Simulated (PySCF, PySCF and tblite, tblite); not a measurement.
# C6H12O2Si: conformers and averaged spectra, part 2 of 4

PySCF and tblite. Atoms count from 0.

### 3 GFN2-xTB relaxation, conformer 3

The job: settings as JSON, then the geometry in Å.

```
{"job": {"xc": "GFN2-xTB", "basis": "xTB", "kind": "relax"}, "charge": 0, "multiplicity": 1}
C     -0.955400    -1.643700     0.721700
C     -1.161200    -0.161900     0.425100
C     -2.404000     0.359200     1.094100
C     -0.319200     0.615700    -0.312200
C     -0.573400     2.063500    -0.626800
Si     1.316200     0.008300    -1.072300
O      2.346800    -0.539600     0.107000
C      3.579300    -1.025000    -0.158700
O      4.111400    -1.143400    -1.254200
H     -0.149700    -2.105400     0.173500
H     -0.773500    -1.793500     1.788300
H     -1.876400    -2.195900     0.458300
H     -2.514300    -0.039200     2.115400
H     -3.289700     0.057200     0.513800
H     -2.428300     1.458100     1.201700
H      0.054600     2.714900    -0.002800
H     -1.612400     2.365100    -0.480000
H     -0.364400     2.275300    -1.688900
H      1.944600     1.154300    -1.776000
H      1.008800    -1.083500    -2.013300
H      4.051200    -1.323500     0.785900
```

Output:

```text
step      E/eV     max force
  0    -784.97123    2.794
  1    -785.05656    3.052
  2    -785.11242    0.630
  3    -785.12907    0.410
  4    -785.14666    0.380
  5    -785.15771    0.289
  6    -785.16506    0.247
  7    -785.17317    0.258
  8    -785.17917    0.201
  9    -785.18342    0.184
 10    -785.18631    0.145
 11    -785.18914    0.144
 12    -785.19201    0.142
 13    -785.19449    0.114
 14    -785.19663    0.115
 15    -785.19882    0.121
 16    -785.20106    0.133
 17    -785.20285    0.087
 18    -785.20392    0.088
 19    -785.20466    0.078
 20    -785.20558    0.093
 21    -785.20681    0.103
 22    -785.20810    0.091
 23    -785.20910    0.065
 24    -785.20985    0.066
 25    -785.21048    0.066
 26    -785.21103    0.054
 27    -785.21143    0.053
 28    -785.21176    0.048
 29    -785.21219    0.060
 30    -785.21279    0.070
 31    -785.21342    0.061
 32    -785.21383    0.035
 33    -785.21383    0.035
 34    -785.21396    0.028
 35    -785.21433    0.032
 36    -785.21447    0.046
 37    -785.21478    0.045
 38    -785.21510    0.044
 39    -785.21541    0.068
 40    -785.21576    0.068
 41    -785.21616    0.044
 42    -785.21651    0.043
 43    -785.21684    0.045
 44    -785.21724    0.064
 45    -785.21771    0.065
 46    -785.21816    0.051
 47    -785.21855    0.055
 48    -785.21895    0.049
 49    -785.21940    0.068
 50    -785.21987    0.059
 51    -785.22032    0.054
 52    -785.22079    0.055
 53    -785.22141    0.065
 54    -785.22217    0.080
 55    -785.22292    0.063
 56    -785.22356    0.057
 57    -785.22417    0.051
 58    -785.22489    0.069
 59    -785.22573    0.075
 60    -785.22667    0.076
 61    -785.22771    0.095
 62    -785.22889    0.087
 63    -785.22968    0.121
 64    -785.23058    0.087
 65    -785.23130    0.056
 66    -785.23212    0.059
 67    -785.23286    0.072
 68    -785.23429    0.095
 69    -785.23547    0.075
 70    -785.23617    0.048
 71    -785.23649    0.035
 72    -785.23676    0.047
 73    -785.23703    0.041
 74    -785.23726    0.026
 75    -785.23736    0.027
 76    -785.23746    0.026
 77    -785.23758    0.023
 78    -785.23769    0.027
 79    -785.23781    0.029
 80    -785.23796    0.033
 81    -785.23813    0.036
 82    -785.23831    0.031
 83    -785.23847    0.031
 84    -785.23866    0.036
 85    -785.23887    0.041
 86    -785.23909    0.037
 87    -785.23928    0.038
 88    -785.23945    0.035
 89    -785.23964    0.034
 90    -785.23985    0.030
 91    -785.24005    0.034
 92    -785.24021    0.031
 93    -785.24037    0.032
 94    -785.24056    0.031
 95    -785.24079    0.030
 96    -785.24094    0.029
 97    -785.24108    0.029
 98    -785.24122    0.032
 99    -785.24138    0.031
100    -785.24153    0.026
101    -785.24167    0.029
102    -785.24183    0.026
103    -785.24202    0.031
104    -785.24224    0.033
105    -785.24245    0.039
106    -785.24262    0.037
107    -785.24278    0.029
108    -785.24294    0.026
109    -785.24308    0.040
110    -785.24320    0.041
111    -785.24339    0.044
112    -785.24380    0.065
113    -785.24420    0.051
114    -785.24457    0.047
115    -785.24484    0.053
116    -785.24509    0.038
117    -785.24540    0.033
118    -785.24583    0.047
119    -785.24624    0.072
120    -785.24658    0.044
121    -785.24687    0.046
122    -785.24717    0.051
123    -785.24757    0.052
124    -785.24809    0.056
125    -785.24867    0.051
126    -785.24917    0.065
127    -785.24944    0.068
128    -785.24986    0.047
129    -785.25007    0.044
130    -785.25029    0.039
131    -785.25046    0.035
132    -785.25062    0.031
133    -785.25074    0.026
134    -785.25088    0.030
135    -785.25106    0.044
136    -785.25122    0.047
137    -785.25147    0.031
138    -785.25164    0.022
139    -785.25174    0.024
140    -785.25184    0.027
141    -785.25193    0.021
142    -785.25200    0.020
143    -785.25204    0.015
144    -785.25208    0.015
145    -785.25212    0.016
146    -785.25215    0.012
147    -785.25219    0.017
148    -785.25222    0.014
149    -785.25229    0.018
150    -785.25236    0.020
151    -785.25243    0.018
152    -785.25249    0.018
153    -785.25254    0.017
154    -785.25258    0.016
155    -785.25261    0.012
156    -785.25263    0.010
157    -785.25265    0.010
158    -785.25267    0.013
159    -785.25269    0.012
160    -785.25271    0.009
161    -785.25273    0.010
162    -785.25274    0.009
163    -785.25275    0.008
164    -785.25277    0.010
165    -785.25278    0.011
166    -785.25280    0.010
167    -785.25281    0.009
168    -785.25283    0.008
169    -785.25284    0.007
170    -785.25285    0.006
171    -785.25286    0.007
172    -785.25287    0.005
173    -785.25287    0.006
174    -785.25288    0.007
175    -785.25288    0.007
176    -785.25289    0.005
177    -785.25290    0.004
178    -785.25290    0.004
179    -785.25291    0.005
180    -785.25291    0.005
181    -785.25292    0.005
182    -785.25292    0.006
183    -785.25292    0.006
184    -785.25293    0.005
185    -785.25293    0.003
```

The energy fell by 0.282 eV, and the atoms moved 0.40 Å (root mean square).

**GFN2-xTB relaxation, conformer 4**

The job: settings as JSON, then the geometry in Å.

```
{"job": {"xc": "GFN2-xTB", "basis": "xTB", "kind": "relax"}, "charge": 0, "multiplicity": 1}
C     -0.748500     2.046600     0.018800
C     -1.045600     0.569000    -0.077500
C     -2.448900     0.246000     0.363100
C     -0.153800    -0.379400    -0.469600
C     -0.487200    -1.862200    -0.581900
Si     1.654000    -0.058500    -0.919800
O      2.545300     0.430600     0.392300
C      2.906100    -0.411100     1.391200
O      2.675800    -1.615200     1.471200
H     -1.504800     2.603100    -0.559100
H     -0.822900     2.379900     1.059900
H      0.219400     2.341300    -0.356700
H     -3.163500     0.511900    -0.430000
H     -2.718800     0.830300     1.247600
H     -2.614400    -0.788500     0.633300
H     -0.069100    -2.290400    -1.493900
H     -1.559800    -2.046400    -0.649400
H     -0.094900    -2.423600     0.268200
H      1.691200     1.030200    -1.923500
H      2.275700    -1.252700    -1.538900
H      3.455600     0.156100     2.154100
```

Output:

```text
step      E/eV     max force
  0    -784.92933    3.073
  1    -785.01415    3.299
  2    -785.07539    0.637
  3    -785.09184    0.404
  4    -785.11491    0.505
  5    -785.13005    0.411
  6    -785.14113    0.317
  7    -785.15205    0.330
  8    -785.16253    0.269
  9    -785.17098    0.250
 10    -785.17683    0.196
 11    -785.18151    0.219
 12    -785.18555    0.203
 13    -785.18840    0.112
 14    -785.19058    0.128
 15    -785.19253    0.123
 16    -785.19407    0.117
 17    -785.19500    0.056
 18    -785.19544    0.049
 19    -785.19575    0.047
 20    -785.19611    0.062
 21    -785.19654    0.056
 22    -785.19701    0.053
 23    -785.19747    0.048
 24    -785.19788    0.057
 25    -785.19825    0.054
 26    -785.19862    0.049
 27    -785.19901    0.046
 28    -785.19945    0.047
 29    -785.19997    0.056
 30    -785.20067    0.067
 31    -785.20160    0.072
 32    -785.20263    0.081
 33    -785.20347    0.065
 34    -785.20401    0.045
 35    -785.20444    0.043
 36    -785.20500    0.059
 37    -785.20577    0.080
 38    -785.20673    0.080
 39    -785.20780    0.091
 40    -785.20903    0.100
 41    -785.21047    0.091
 42    -785.21204    0.096
 43    -785.21362    0.097
 44    -785.21521    0.092
 45    -785.21684    0.091
 46    -785.21791    0.225
 47    -785.21859    0.205
 48    -785.22056    0.081
 49    -785.22165    0.070
 50    -785.22396    0.081
 51    -785.22460    0.067
 52    -785.22549    0.066
 53    -785.22599    0.061
 54    -785.22677    0.078
 55    -785.22747    0.075
 56    -785.22822    0.068
 57    -785.22896    0.066
 58    -785.22993    0.068
 59    -785.23100    0.077
 60    -785.23197    0.058
 61    -785.23278    0.055
 62    -785.23348    0.053
 63    -785.23404    0.064
 64    -785.23450    0.044
 65    -785.23485    0.046
 66    -785.23519    0.042
 67    -785.23557    0.045
 68    -785.23593    0.047
 69    -785.23629    0.045
 70    -785.23664    0.051
 71    -785.23705    0.052
 72    -785.23751    0.051
 73    -785.23795    0.047
 74    -785.23834    0.045
 75    -785.23873    0.046
 76    -785.23910    0.055
 77    -785.23945    0.053
 78    -785.23969    0.037
 79    -785.23969    0.037
 80    -785.23978    0.026
 81    -785.23993    0.038
 82    -785.24001    0.041
 83    -785.24010    0.026
 84    -785.24019    0.025
 85    -785.24026    0.022
 86    -785.24034    0.020
 87    -785.24039    0.019
 88    -785.24045    0.017
 89    -785.24050    0.019
 90    -785.24055    0.016
 91    -785.24060    0.016
 92    -785.24064    0.016
 93    -785.24069    0.020
 94    -785.24075    0.018
 95    -785.24081    0.020
 96    -785.24088    0.018
 97    -785.24094    0.019
 98    -785.24101    0.024
 99    -785.24108    0.022
100    -785.24116    0.020
101    -785.24123    0.018
102    -785.24129    0.017
103    -785.24135    0.016
104    -785.24140    0.018
105    -785.24146    0.021
106    -785.24152    0.022
107    -785.24158    0.019
108    -785.24165    0.018
109    -785.24173    0.019
110    -785.24180    0.019
111    -785.24186    0.018
112    -785.24192    0.017
113    -785.24199    0.017
114    -785.24205    0.019
115    -785.24211    0.014
116    -785.24215    0.013
117    -785.24218    0.015
118    -785.24221    0.016
119    -785.24225    0.012
120    -785.24228    0.011
121    -785.24231    0.013
122    -785.24233    0.013
123    -785.24235    0.013
124    -785.24238    0.016
125    -785.24242    0.014
126    -785.24245    0.012
127    -785.24248    0.012
128    -785.24251    0.013
129    -785.24254    0.014
130    -785.24257    0.011
131    -785.24260    0.012
132    -785.24264    0.022
133    -785.24269    0.019
134    -785.24274    0.028
135    -785.24279    0.012
136    -785.24282    0.012
137    -785.24285    0.016
138    -785.24290    0.019
139    -785.24295    0.023
140    -785.24302    0.019
141    -785.24311    0.021
142    -785.24324    0.026
143    -785.24344    0.041
144    -785.24371    0.052
145    -785.24403    0.039
146    -785.24420    0.073
147    -785.24444    0.043
148    -785.24467    0.031
149    -785.24504    0.052
150    -785.24526    0.047
151    -785.24566    0.071
152    -785.24608    0.047
153    -785.24633    0.056
154    -785.24672    0.055
155    -785.24706    0.057
156    -785.24735    0.042
157    -785.24757    0.028
158    -785.24781    0.033
159    -785.24793    0.076
160    -785.24816    0.037
161    -785.24826    0.025
162    -785.24841    0.023
163    -785.24848    0.027
164    -785.24857    0.018
165    -785.24863    0.017
166    -785.24871    0.018
167    -785.24881    0.025
168    -785.24892    0.021
169    -785.24901    0.021
170    -785.24910    0.024
171    -785.24921    0.026
172    -785.24933    0.029
173    -785.24948    0.026
174    -785.24962    0.026
175    -785.24972    0.028
176    -785.24991    0.032
177    -785.25010    0.030
178    -785.25026    0.022
179    -785.25036    0.022
180    -785.25044    0.024
181    -785.25055    0.028
182    -785.25070    0.039
183    -785.25083    0.038
184    -785.25097    0.033
185    -785.25108    0.026
186    -785.25119    0.014
187    -785.25124    0.015
188    -785.25130    0.016
189    -785.25133    0.015
190    -785.25138    0.017
191    -785.25144    0.017
192    -785.25150    0.018
193    -785.25156    0.019
194    -785.25162    0.018
195    -785.25168    0.021
196    -785.25176    0.024
197    -785.25184    0.030
198    -785.25192    0.026
199    -785.25198    0.016
200    -785.25203    0.016
201    -785.25205    0.011
202    -785.25207    0.011
203    -785.25209    0.015
204    -785.25211    0.015
205    -785.25214    0.010
206    -785.25215    0.011
207    -785.25216    0.010
208    -785.25218    0.010
209    -785.25220    0.011
210    -785.25223    0.012
211    -785.25226    0.013
212    -785.25228    0.013
213    -785.25231    0.014
214    -785.25233    0.010
215    -785.25234    0.009
216    -785.25236    0.008
217    -785.25237    0.010
218    -785.25238    0.010
219    -785.25240    0.007
220    -785.25241    0.007
221    -785.25242    0.007
222    -785.25242    0.006
223    -785.25243    0.005
224    -785.25244    0.006
225    -785.25244    0.006
226    -785.25245    0.006
227    -785.25245    0.005
228    -785.25246    0.005
229    -785.25246    0.004
230    -785.25247    0.005
231    -785.25247    0.004
```

Relaxing gained 0.323 eV and moved the atoms by 0.50 Å on average (rms).

(Part 2 of 4 ends here.)
